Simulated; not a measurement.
# LiMg: energies, forces and stress near the listed structure

A set of self-consistent runs on LiMg under random distortions, further strains and shifts, swapped elements, distortions that keep the symmetry, to map its energy surface near the listed cell.

Method: DFT PBE, scalar-relativistic, plane waves, PAW.

## Step 1: The structure to begin with

The structure is cubic, space group Pm-3m (No. 221). Conventional cell: a = 3.415 Å, b = 3.415 Å, c = 3.415 Å, α = 90.00°, β = 90.00°, γ = 90.00°. Li (site symmetry m-3m) has 8 Mg at 2.96 Å as nearest neighbours. Around Mg (site symmetry m-3m) lie 8 Li at 2.96 Å.

Coordinates:

```cif
data_structure
_symmetry_space_group_name_H-M 'Pm-3m'
_symmetry_Int_Tables_number 221
_cell_length_a 3.4153
_cell_length_b 3.4153
_cell_length_c 3.4153
_cell_angle_alpha 90.000
_cell_angle_beta 90.000
_cell_angle_gamma 90.000
_cell_volume 39.84
loop_
_atom_site_label
_atom_site_type_symbol
_atom_site_symmetry_multiplicity
_atom_site_Wyckoff_symbol
_atom_site_fract_x
_atom_site_fract_y
_atom_site_fract_z
_atom_site_occupancy
Li1 Li 1 a 0.00000 0.00000 0.00000 1
Mg1 Mg 1 b 0.50000 0.50000 0.50000 1
```

The structure comes from the Materials Project (structure only).

## Step 2: A distortion that keeps the symmetry

The change: strain xx, yy, zz, yz, xz, xy = -1.9, -1.9, -1.9, +0.0, +0.0, +0.0 %.

The input, input.yaml:

```yaml
crystal:
  lattice:
    - [3.3519717027, 0.0, 0.0]
    - [0.0, 3.3519717027, 0.0]
    - [0.0, 0.0, 3.3519717027]
  atoms:
    - { symbol: Li, position: [0.0, 0.0, 0.0] }
    - { symbol: Mg, position: [0.5, 0.5, 0.5] }
basis:
  ecutwfc: 420
kpoints:
  mp_grid: { grid: [12, 12, 12] }
hamiltonian:
  xc: pbe
scf:
  occupations: { method: gaussian, width: 0.1 }
output:
  forces: true
  stress: true
  eigenvalues: true
```

## Step 3: A change within a subgroup

The input, input.yaml:

```yaml
crystal:
  lattice:
    - [3.4938101915, 0.13661304, -0.0778694328]
    - [0.13661304, 3.3916236376, 0.1354176759]
    - [-0.0778694328, 0.1354176759, 3.5018020543]
  atoms:
    - { symbol: Li, position: [-0.0358794446, 0.0460600247, 0.044150983] }
    - { symbol: Mg, position: [0.5358794446, 0.4539399753, 0.455849017] }
basis:
  ecutwfc: 420
kpoints:
  mp_grid: { grid: [10, 12, 10] }
hamiltonian:
  xc: pbe
scf:
  occupations: { method: gaussian, width: 0.1 }
output:
  forces: true
  stress: true
  eigenvalues: true
```

## Step 4: A distortion that keeps the symmetry

The input, input.yaml:

```yaml
crystal:
  lattice:
    - [3.4784070712, 0.0, 0.0]
    - [0.0, 3.4784070712, 0.0]
    - [0.0, 0.0, 3.4784070712]
  atoms:
    - { symbol: Li, position: [0.0, 0.0, 0.0] }
    - { symbol: Mg, position: [0.5, 0.5, 0.5] }
basis:
  ecutwfc: 420
kpoints:
  mp_grid: { grid: [12, 12, 12] }
hamiltonian:
  xc: pbe
scf:
  occupations: { method: gaussian, width: 0.1 }
output:
  forces: true
  stress: true
  eigenvalues: true
```

## Step 5: Random moves and strain, cell strained

The input, input.yaml:

```yaml
crystal:
  lattice:
    - [3.6022809452, -0.0018784293, -0.0184427604]
    - [-0.0018784293, 3.4823005429, -0.0249660331]
    - [-0.0184427604, -0.0249660331, 3.5672397005]
  atoms:
    - { symbol: Li, position: [0.0129387356, 0.0091147961, 0.0076244552] }
    - { symbol: Mg, position: [0.4870612644, 0.4908852039, 0.4923755448] }
basis:
  ecutwfc: 420
kpoints:
  mp_grid: { grid: [10, 10, 10] }
hamiltonian:
  xc: pbe
scf:
  occupations: { method: gaussian, width: 0.1 }
output:
  forces: true
  stress: true
  eigenvalues: true
```

## Step 6: A distortion that keeps the symmetry

The input, input.yaml:

```yaml
crystal:
  lattice:
    - [3.4923416013, 0.0, 0.0]
    - [0.0, 3.4923416013, 0.0]
    - [0.0, 0.0, 3.4923416013]
  atoms:
    - { symbol: Li, position: [0.0, 0.0, 0.0] }
    - { symbol: Mg, position: [0.5, 0.5, 0.5] }
basis:
  ecutwfc: 420
kpoints:
  mp_grid: { grid: [12, 12, 12] }
hamiltonian:
  xc: pbe
scf:
  occupations: { method: gaussian, width: 0.1 }
output:
  forces: true
  stress: true
  eigenvalues: true
```

## Step 7: A change within a subgroup

Changes to input.yaml since step 6:

```diff
@@ -2,5 +2,5 @@
   lattice:
-    - [3.4923416013, 0.0, 0.0]
-    - [0.0, 3.4923416013, 0.0]
-    - [0.0, 0.0, 3.4923416013]
+    - [3.3771768086, 0.03415326, -0.03415326]
+    - [0.03415326, 3.3771768086, 0.03415326]
+    - [-0.03415326, 0.03415326, 3.3771768086]
   atoms:
@@ -20 +20,2 @@
   eigenvalues: true
+  populations: true
```

## Step 8: One element swapped, cell strained: Mg → Sr, first probe

The input, input.yaml:

```yaml
crystal:
  lattice:
    - [3.720000605, 0.0, 0.0]
    - [0.0, 3.720000605, 0.0]
    - [0.0, 0.0, 3.720000605]
  atoms:
    - { symbol: Li, position: [0.0, 0.0, 0.0] }
    - { symbol: Sr, position: [0.5, 0.5, 0.5] }
basis:
  ecutwfc: 420
kpoints:
  mp_grid: { grid: [6, 6, 6] }
hamiltonian:
  xc: pbe
scf:
  occupations: { method: gaussian, width: 0.1 }
output:
  forces: true
  stress: true
  eigenvalues: true
```

## Step 9: One element swapped, cell strained: Mg → Sr

Changes to input.yaml since step 8:

```diff
@@ -11,3 +11,3 @@
 kpoints:
-  mp_grid: { grid: [6, 6, 6] }
+  mp_grid: { grid: [12, 12, 12] }
 hamiltonian:
@@ -20 +20,2 @@
   eigenvalues: true
+  populations: true
```

Q: Predict the outcome of this session. Wanted: for each run, case; energy; pressure; largest force.

The runs gave:

```
step                                         case  energy (meV/atom)  pressure (GPa)  largest force (eV/Å)  gap on the mesh (eV)
   2         a distortion that keeps the symmetry               +0.0             2.1                  0.00                  0.00
   3                   a change within a subgroup            +139.5*             1.2                  1.03                  0.00
   4         a distortion that keeps the symmetry               -5.8            -1.0                  0.00                  0.00
   5       random moves and strain, cell strained             +11.4*            -2.1                  0.20                  0.00
   6         a distortion that keeps the symmetry               -4.1            -1.2                  0.00                  0.00
   7                   a change within a subgroup               -1.3             1.4                  0.00                  0.00
   9  one element swapped, cell strained: Mg → Sr                n/a             9.1                  0.00                  0.00
```

Energies are counted from step 2, with the smearing taken to zero; a star marks another k mesh, which can shift energies by itself, so starred rows don't rank against the others. Other atoms or functionals have another zero of energy (n/a). A gap of 0.00 means none on the mesh at this level.

In words: Among the distorted cells of the listed formula and level the largest force, 1.03 eV/Å, comes in step 3, shared by 2 atoms. The distorted cells of the listed formula and level show no gap on the mesh.

Run times: 8 timed runs behind this (PBE single point; inputs of 2 atoms) needed 0.96 to 19 s of wall time each (median 2.7 s), on one thread (processor not recorded). The program was a development build.
